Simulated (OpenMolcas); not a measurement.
# A workflow on [CuH6BrO3]+ ([Cu(H2O)3Br]+)

Wanted: a series of 8 runs (ROHF/ANO-RCC-MB, CASSCF(9,5)/ANO-RCC-VDZP, CASPT2[IPEA 0](9,5)/ANO-RCC-VDZP, SC-NEVPT2(9,5)/ANO-RCC-VDZP, MC-PDFT[trevPBE](9,5)/ANO-RCC-VDZP) of [CuH6BrO3]+ ([Cu(H2O)3Br]+). 

The calculation is run with OpenMolcas 26.06.

1 further run of the same task is left out (it didn't finish).

### Step 1. The system as given

The species is [CuH6BrO3]+ (11 atoms), meant as a doublet with charge +1. SMILES: `[OH2]->[Cu+](<-[OH2])(<-[OH2])[Br]`. The shape comes from GFN2-xTB, which is rough for such elements, and wasn't checked as a minimum. This is one conformer, not always the lowest.

Bond lengths: Cu1–O2 2.108 Å, Cu1–O5 2.079 Å, Cu1–O8 2.076 Å, Cu1–Br11 2.391 Å, O2–H3 0.967 Å, O2–H4 0.966 Å, O5–H6 0.965 Å, O5–H7 0.965 Å, O8–H9 0.967 Å, O8–H10 0.966 Å. Some angles: O2–Cu1–O5 86.8°, O2–Cu1–O8 158.5°, O2–Cu1–Br11 94.9°, O5–Cu1–O8 87.9°, O5–Cu1–Br11 162.7°, O8–Cu1–Br11 96.3°, Cu1–O2–H3 111.9°, Cu1–O2–H4 114.0°, Cu1–O5–H6 113.7°, Cu1–O5–H7 115.0°.

### Step 2. The energy at ROHF/ANO-RCC-MB (DKH2) (run 1)

Input file step1.input:

```
>>> EXPORT MOLCAS_PRINT=2

&GATEWAY
 Coord
 11
 angstrom
 Cu      -0.057820      -0.369660      -0.149620
 O        2.034600      -0.325290       0.103440
 H        2.500100      -0.602470      -0.697380
 H        2.355340      -0.885230       0.822500
 O        0.018230       1.707620      -0.181730
 H        0.915640       2.063220      -0.182290
 H       -0.476040       2.144100       0.522670
 O       -2.067220      -0.213370       0.348630
 H       -2.478680      -1.059080       0.573400
 H       -2.610480       0.201870      -0.333600
 Br      -0.133670      -2.661710      -0.826010
 Basis
 ANO-RCC-MB
 Group
 NoSym

&SEWARD

&SCF
 UHF
 Charge
 1
 Spin
 2
 PrOrbitals
 1 2

&RASSCF
 FileOrb
 $Project.UnaOrb
 Spin
 2
 Nactel
 1 0 0
 Inactive
 46
 Ras2
 1
 OutOrbitals
 Canonical
 OrbListing
 NoCore
```

Launch:

```bash
export MOLCAS_MEM=1860
pymolcas step1.input > step1.log
```

Standard output (excerpt; [...] marks lines left out):

```text
--- Start Module: gateway ---
[...]
--- Stop Module: gateway /rc=_RC_ALL_IS_WELL_ ---
[...]
      Basis functions           57
[...]
--- Start Module: scf ---
[...]
       Convergence after  29 Iterations
[...]
::    Total SCF energy                              -4485.3000614629
[...]
      Total spin, S                                     0.5013925170
[...]
--- Stop Module: scf /rc=_RC_ALL_IS_WELL_ ---
[...]
--- Start Module: rasscf ---
[...]
      Number of active orbitals                  1
[...]
      Spin quantum number                      0.5
[...]
      Active orbitals                            1
[...]
      Number of CSFs                             1
[...]
      Number of root(s) required                 1
[...]
      Convergence after 15 iterations
[...]
      printout of CI-coefficients larger than  0.05 for root  1
      energy=   -4485.299667
      conf/sym  1     Coeff  Weight
             1  u   1.00000 1.00000
      Natural orbitals and occupation numbers for root  1
      sym 1:   1.000000
      ************************************************************************************************************************
      *                                                    Final results                                                     *
[...]
::    RASSCF root number  1 Total energy:  -4485.29966682
[...]
      Total electronic charge=   93.000000
      Total            charge=    1.000000
[...]
      Dipole Moment (debye):
      Origin of the operator (angstrom)=   -0.0725   -1.0861   -0.3552
                   X=  8.6018E-01               Y=  9.3990E+00               Z=  3.5311E+00           Total=  1.0077E+01
      Center of Charge (angstrom)
[...]
--- Stop Module: rasscf /rc=_RC_ALL_IS_WELL_ ---
[...]
```

Wall time 14 s (1 thread of Arm Neoverse V2, shared host); peak memory 0.41 GiB.

### Step 3. The vertical excitations at CASSCF(9,5)/ANO-RCC-VDZP (DKH2, RICD fitting, 5 states averaged) (run 2)

Input file step2.inp:

```
&GATEWAY
 Coord
 11
 angstrom
 Cu      -0.057820      -0.369660      -0.149620
 O        2.034600      -0.325290       0.103440
 H        2.500100      -0.602470      -0.697380
 H        2.355340      -0.885230       0.822500
 O        0.018230       1.707620      -0.181730
 H        0.915640       2.063220      -0.182290
 H       -0.476040       2.144100       0.522670
 O       -2.067220      -0.213370       0.348630
 H       -2.478680      -1.059080       0.573400
 H       -2.610480       0.201870      -0.333600
 Br      -0.133670      -2.661710      -0.826010
 Basis=ANO-RCC-MB
 Group=NoSym

&SEWARD

&RASSCF
 FileOrb=$CurrDir/step1.RasOrb
 Alter=4
 1 31 43
 1 32 44
 1 33 45
 1 34 46
 Spin=2
 Nactel=9 0 0
 Inactive=42
 Ras2=5
 CIRoot=5 5 1
 OrbListing=Nothing
>>> COPY $Project.RunFile RUNFIL1
>>> COPY $Project.RasOrb INPORB

&GATEWAY
 Coord
 11
 angstrom
 Cu      -0.057820      -0.369660      -0.149620
 O        2.034600      -0.325290       0.103440
 H        2.500100      -0.602470      -0.697380
 H        2.355340      -0.885230       0.822500
 O        0.018230       1.707620      -0.181730
 H        0.915640       2.063220      -0.182290
 H       -0.476040       2.144100       0.522670
 O       -2.067220      -0.213370       0.348630
 H       -2.478680      -1.059080       0.573400
 H       -2.610480       0.201870      -0.333600
 Br      -0.133670      -2.661710      -0.826010
 Basis=ANO-RCC-VDZP
 Group=NoSym
 RICD

&SEWARD
>>> COPY $Project.RunFile RUNFIL2

&EXPBAS

&RASSCF
 FileOrb=$Project.ExpOrb
 Spin=2
 Nactel=9 0 0
 Inactive=42
 Ras2=5
 CIRoot=5 5 1
 OrbListing=NoCore
 OrbAppear=Compact
```

Launch:

```bash
export MOLCAS_MEM=1860
pymolcas step2.inp > step2.log
```

Standard output:

```text
--- Start Module: gateway ---

                                              &GATEWAY

                       available to each process: 1.9 GB of memory, 1 thread

++    Symmetry information:
      ---------------------

                    Character Table for C1

                             E
                    a        1  x, y, xy, Rz, z, xz, Ry, yz, Rx, I
--

++    Basis set information:
      ----------------------

      Basis set label: CU.ANO-RCC...4S3P1D.

      Electronic valence basis set:
      ------------------
      Associated Effective Charge  29.000000 au
      Associated Actual Charge     29.000000 au
      Nuclear Model: Point charge

      Shell  nPrim  nBasis  Cartesian Spherical Contaminant
         s      21       4        X
         p      15       3        X
         d      10       1                 X

      Basis set label: O.ANO-RCC...2S1P.

      Electronic valence basis set:
      ------------------
      Associated Effective Charge   8.000000 au
      Associated Actual Charge      8.000000 au
      Nuclear Model: Point charge

      Shell  nPrim  nBasis  Cartesian Spherical Contaminant
         s      14       2        X
         p       9       1        X

      Basis set label: H.ANO-RCC...1S.

      Electronic valence basis set:
      ------------------
      Associated Effective Charge   1.000000 au
      Associated Actual Charge      1.000000 au
      Nuclear Model: Point charge

      Shell  nPrim  nBasis  Cartesian Spherical Contaminant
         s       8       1        X

      Basis set label: O.ANO-RCC...2S1P.

      Electronic valence basis set:
      ------------------
      Associated Effective Charge   8.000000 au
      Associated Actual Charge      8.000000 au
      Nuclear Model: Point charge

      Shell  nPrim  nBasis  Cartesian Spherical Contaminant
         s      14       2        X
         p       9       1        X

      Basis set label: H.ANO-RCC...1S.

      Electronic valence basis set:
      ------------------
      Associated Effective Charge   1.000000 au
      Associated Actual Charge      1.000000 au
      Nuclear Model: Point charge

      Shell  nPrim  nBasis  Cartesian Spherical Contaminant
         s       8       1        X

      Basis set label: O.ANO-RCC...2S1P.

      Electronic valence basis set:
      ------------------
      Associated Effective Charge   8.000000 au
      Associated Actual Charge      8.000000 au
      Nuclear Model: Point charge

      Shell  nPrim  nBasis  Cartesian Spherical Contaminant
         s      14       2        X
         p       9       1        X

      Basis set label: H.ANO-RCC...1S.

      Electronic valence basis set:
      ------------------
      Associated Effective Charge   1.000000 au
      Associated Actual Charge      1.000000 au
      Nuclear Model: Point charge

      Shell  nPrim  nBasis  Cartesian Spherical Contaminant
         s       8       1        X

      Basis set label: BR.ANO-RCC...4S3P1D.

      Electronic valence basis set:
      ------------------
      Associated Effective Charge  35.000000 au
      Associated Actual Charge     35.000000 au
      Nuclear Model: Point charge

      Shell  nPrim  nBasis  Cartesian Spherical Contaminant
         s      20       4        X
         p      17       3        X
         d      11       1                 X
--

++    Molecular structure info:
      -------------------------

                    ************************************************
                    **** Cartesian Coordinates / bohr, angstrom ****
                    ************************************************

     Center  Label                x              y              z                     x              y              z
        1      CU1             -0.109264      -0.698556      -0.282741             -0.057820      -0.369660      -0.149620
        2      O2               3.844837      -0.614709       0.195473              2.034600      -0.325290       0.103440
        3      H3               4.724504      -1.138503      -1.317857              2.500100      -0.602470      -0.697380
[... 7 lines of this table left out ...]
       11      BR11            -0.252600      -5.029903      -1.560933             -0.133670      -2.661710      -0.826010

                    ***************************************
                    *    InterNuclear Distances / bohr    *
                    ***************************************

               1 CU1           2 O2            3 H3            4 H4            5 O5            6 H6
    1 CU1      0.000000
    2 O2       3.983796        0.000000
    3 H3       4.962896        1.827114        0.000000
    4 H4       5.011934        1.825767        2.934218        0.000000
[... 6 lines of this table left out ...]
   11 BR11     4.518283        6.274383        6.322471        6.564898        8.351053        9.226894

               7 H7            8 O8            9 H9           10 H10          11 BR11
    7 H7       0.000000
    8 O8       5.384827        0.000000
    9 H9       7.139440        1.827323        0.000000
   10 H10      5.688449        1.825316        2.945801        0.000000
   11 BR11     9.454669        6.299555        5.983555        7.214980        0.000000

                    *******************************************
                    *    InterNuclear Distances / angstrom    *
                    *******************************************

[... 131 lines left out ...]
      weights                                0.200 0.200 0.200 0.200 0.200
[... 44 lines left out ...]
      Convergence after 18 iterations
[... 10 lines left out ...]
      printout of CI-coefficients larger than  0.05 for root  1
[... 1 line left out ...]
      conf/sym  11111     Coeff  Weight
[... 5 lines left out ...]
      energy=   -4485.266452
[... 5 lines left out ...]
      printout of CI-coefficients larger than  0.05 for root  3
[... 1 line left out ...]
      conf/sym  11111     Coeff  Weight
[... 4 lines left out ...]
      energy=   -4485.258645
[... 6 lines left out ...]
      printout of CI-coefficients larger than  0.05 for root  5
[... 1 line left out ...]
      conf/sym  11111     Coeff  Weight
[... 7 lines left out ...]
      Natural orbitals and occupation numbers for root  2
[... 5 lines left out ...]
      Natural orbitals and occupation numbers for root  4
[... 6 lines left out ...]
      *                                                    Final results                                                     *
[... 6 lines left out ...]
      RASSCF energy for state  5                  -4485.25754781
[... 12 lines left out ...]
::    RASSCF root number  1 Total energy:  -4485.29906938
[... 1 line left out ...]
::    RASSCF root number  3 Total energy:  -4485.26291118
[... 1 line left out ...]
::    RASSCF root number  5 Total energy:  -4485.25754781
[... 29 lines left out ...]
      Dipole Moment (debye):
[... 125 lines left out ...]
      Dipole Moment (debye):
[... 125 lines left out ...]
      Dipole Moment (debye):
[... 125 lines left out ...]
      Dipole Moment (debye):
[... 125 lines left out ...]
      Dipole Moment (debye):
[... 98 lines left out ...]
      Natural orbitals for root   2 are written to the RASORB.2 file
[... 1 line left out ...]
      Natural orbitals for root   4 are written to the RASORB.4 file
[... 1 line left out ...]
      Spin density orbitals for root   1 are written to the SPDORB.1 file
[... 1 line left out ...]
      Spin density orbitals for root   3 are written to the SPDORB.3 file
[... 1 line left out ...]
      Spin density orbitals for root   5 are written to the SPDORB.5 file
[... 323 lines left out ...]
      weights                                0.200 0.200 0.200 0.200 0.200
[... 38 lines left out ...]
      Convergence after 19 iterations
[... 10 lines left out ...]
      printout of CI-coefficients larger than  0.05 for root  1
[... 1 line left out ...]
      conf/sym  11111     Coeff  Weight
[... 7 lines left out ...]
      energy=   -4485.643435
[... 6 lines left out ...]
      printout of CI-coefficients larger than  0.05 for root  3
[... 1 line left out ...]
      conf/sym  11111     Coeff  Weight
[... 6 lines left out ...]
      energy=   -4485.633739
[... 7 lines left out ...]
      printout of CI-coefficients larger than  0.05 for root  5
[... 1 line left out ...]
      conf/sym  11111     Coeff  Weight
[... 7 lines left out ...]
      Natural orbitals and occupation numbers for root  2
[... 5 lines left out ...]
      Natural orbitals and occupation numbers for root  4
[... 6 lines left out ...]
      *                                                    Final results                                                     *
[... 6 lines left out ...]
      RASSCF energy for state  5                  -4485.63353019
[... 12 lines left out ...]
::    RASSCF root number  1 Total energy:  -4485.66937209
[... 1 line left out ...]
::    RASSCF root number  3 Total energy:  -4485.63739000
[... 1 line left out ...]
::    RASSCF root number  5 Total energy:  -4485.63353019
[... 136 lines left out ...]
      Dipole Moment (debye):
[... 131 lines left out ...]
      Dipole Moment (debye):
[... 131 lines left out ...]
      Dipole Moment (debye):
[... 131 lines left out ...]
      Dipole Moment (debye):
[... 92 lines left out ...]
      NBO located      1.000 non-bonded electrons on atom BR11
      NBO located      1.000 non-bonded electrons on atom BR11
      The remaining   18.941 electrons are to be considered as diffuse
--

--

      Von Neumann Entropy (Root   5) =  0.50000

      Mulliken population analysis for root number:  5
      -----------------------------------------------

++    Molecular charges:
      ------------------

      Mulliken charges per centre and basis function type
      ---------------------------------------------------

                CU1     O2      H3      H4      O5      H6      H7      O8      H9      H10     BR11
      1s       2.0000  2.0001  0.6335  0.6465  2.0001  0.6440  0.6536  2.0001  0.6321  0.6508  2.0000
      2s       2.0000  1.5798  0.0474  0.0459  1.5761  0.0459  0.0484  1.5782  0.0489  0.0451  2.0000
      2px      2.0000  1.7179  0.0293  0.0258  1.3710  0.0516  0.0322  1.6450  0.0251  0.0299  2.0000
[... 33 lines of this table left out ...]
      N-E      1.1427 -0.3062  0.2184  0.2056 -0.2870  0.2059  0.1929 -0.2967  0.2170  0.2008 -0.4935

      Total electronic charge=   93.000000

      Total            charge=    1.000000
--

      Expectation values of various properties for root number:  5
      -----------------------------------------------------------

++    Molecular properties:
      ---------------------

      Charge (e):
                      =    1.0000
      Dipole Moment (debye):
      Origin of the operator (angstrom)=   -0.0725   -1.0861   -0.3552
                   X=  7.8673E-01               Y=  9.6962E+00               Z=  3.4655E+00           Total=  1.0327E+01
      Center of Charge (angstrom)
                     X=    0.09124749               Y=    0.93259298               Z=    0.36634339
      Quadrupole Moment (debye*angstrom):
      Origin of the operator (angstrom)=   -0.0725   -1.0861   -0.3552
                  XX= -2.6078E+01              XY= -2.5252E-03              XZ= -1.8473E-01              YY= -3.4704E+01
                  YZ=  1.8221E+00              ZZ= -4.5892E+01
      In traceless form (debye*angstrom)
                  XX=  1.4221E+01              XY= -3.7878E-03              XZ= -2.7709E-01              YY=  1.2805E+00
                  YZ=  2.7331E+00              ZZ= -1.5501E+01
--

      Mulliken spin population analysis for root number:  5
      ---------------------------------------------------

++    Molecular charges:
      ------------------

      Mulliken spin population per centre and basis function type
      ---------------------------------------------------

                CU1     O2      H3      H4      O5      H6      H7      O8      H9      H10     BR11
      1s       0.0000  0.0000  0.0000  0.0000  0.0000  0.0000  0.0001 -0.0000  0.0000  0.0001  0.0000
      2s       0.0000  0.0002  0.0006  0.0002  0.0000  0.0005  0.0001 -0.0000  0.0008 -0.0000 -0.0000
      2px     -0.0000  0.0018  0.0000  0.0000 -0.0000 -0.0000  0.0000  0.0002  0.0000  0.0000 -0.0000
[... 31 lines of this table left out ...]
      Total    0.9918  0.0025  0.0006  0.0003  0.0011  0.0006  0.0001  0.0005  0.0008  0.0001  0.0016

      Total electronic spin=    1.000000
--

      LoProp population analysis for root number:  5
      -----------------------------------------------

++    LoProp analysis:
      ----------------

++    Static properties:
      ------------------

      LoProp Charges per center

                   CU1      O2       H3       H4       O5       H6       H7       O8       H9       H10
      Nuclear     29.0000   8.0000   1.0000   1.0000   8.0000   1.0000   1.0000   8.0000   1.0000   1.0000
      Electronic -27.5114  -8.7132  -0.6122  -0.6130  -8.7067  -0.6091  -0.6125  -8.7159  -0.6048  -0.6176

      Total        1.4886  -0.7132   0.3878   0.3870  -0.7067   0.3909   0.3875  -0.7159   0.3952   0.3824

                   BR11
      Nuclear     35.0000
      Electronic -35.6837

      Total       -0.6837
--

      Natural Bond Order analysis for root number:  5

++    Natural Bond Order analysis
      ---------------------------
      Based on LoProp computed density
      -------------------------------------------------------------------------------------
      Atom A       Atom B       Bond Order
      -------------------------------------------------------------------------------------
      NBO located      0.981 non-bonded electrons on atom CU1
      NBO located      1.014 non-bonded electrons on atom CU1
      NBO located      0.994 non-bonded electrons on atom CU1
      NBO located      0.998 non-bonded electrons on atom CU1
      NBO located      0.999 non-bonded electrons on atom CU1
      NBO located      1.000 non-bonded electrons on atom CU1
      NBO located      1.000 non-bonded electrons on atom CU1
      NBO located      1.000 non-bonded electrons on atom CU1
      NBO located      1.000 non-bonded electrons on atom CU1
      NBO located      1.000 non-bonded electrons on atom CU1
      NBO located      1.000 non-bonded electrons on atom CU1
      NBO located      0.998 non-bonded electrons on atom O2
      NBO located      0.998 non-bonded electrons on atom O5
      NBO located      0.998 non-bonded electrons on atom O8
      NBO located      1.014 non-bonded electrons on atom BR11
      NBO located      0.994 non-bonded electrons on atom BR11
      NBO located      1.002 non-bonded electrons on atom BR11
      NBO located      1.000 non-bonded electrons on atom BR11
      NBO located      1.000 non-bonded electrons on atom BR11
      NBO located      1.000 non-bonded electrons on atom BR11
      NBO located      1.000 non-bonded electrons on atom BR11
      NBO located      1.000 non-bonded electrons on atom BR11
      NBO located      1.000 non-bonded electrons on atom BR11
      NBO located      1.000 non-bonded electrons on atom BR11
      NBO located      1.000 non-bonded electrons on atom BR11
      NBO located      1.000 non-bonded electrons on atom BR11
      NBO located      1.000 non-bonded electrons on atom BR11
      NBO located      1.000 non-bonded electrons on atom BR11
      NBO located      1.000 non-bonded electrons on atom BR11
      NBO located      1.000 non-bonded electrons on atom BR11
      The remaining   18.937 electrons are to be considered as diffuse
--

--

      Average orbitals are written to the RASORB file
      Natural orbitals for root   1 are written to the RASORB.1 file
      Natural orbitals for root   2 are written to the RASORB.2 file
      Natural orbitals for root   3 are written to the RASORB.3 file
      Natural orbitals for root   4 are written to the RASORB.4 file
      Natural orbitals for root   5 are written to the RASORB.5 file
      Spin density orbitals for root   1 are written to the SPDORB.1 file
      Spin density orbitals for root   2 are written to the SPDORB.2 file
      Spin density orbitals for root   3 are written to the SPDORB.3 file
      Spin density orbitals for root   4 are written to the SPDORB.4 file
      Spin density orbitals for root   5 are written to the SPDORB.5 file

--- Stop Module: rasscf /rc=_RC_ALL_IS_WELL_ ---
           step2.RasOrb step2.RasOrb.1 step2.RasOrb.2 step2.RasOrb.3 step2.RasOrb.4 step2.RasOrb.5 step2.rasscf.h5 step2.SpdOrb.1 step2.SpdOrb.2 step2.SpdOrb.3 step2.SpdOrb.4
           step2.SpdOrb.5 xmldump
--- Module rasscf spent 18 seconds ---

.##################.
.# Happy landing! #.
.##################.

    Timing: Wall=42.00 User=40.12 System=1.87
```

Wall time 42 s (1 thread of Arm Neoverse V2, shared host); peak memory 0.41 GiB.

The roots found:

| excited state | energy (eV) |
| --- | --- |
| 1 | 0.706 |
| 2 | 0.870 |
| 3 | 0.970 |
| 4 | 0.975 |

Runs 3 to 7 aren't shown in full; the table further down has their settings and results.

(Continued in part 2 of 2.)
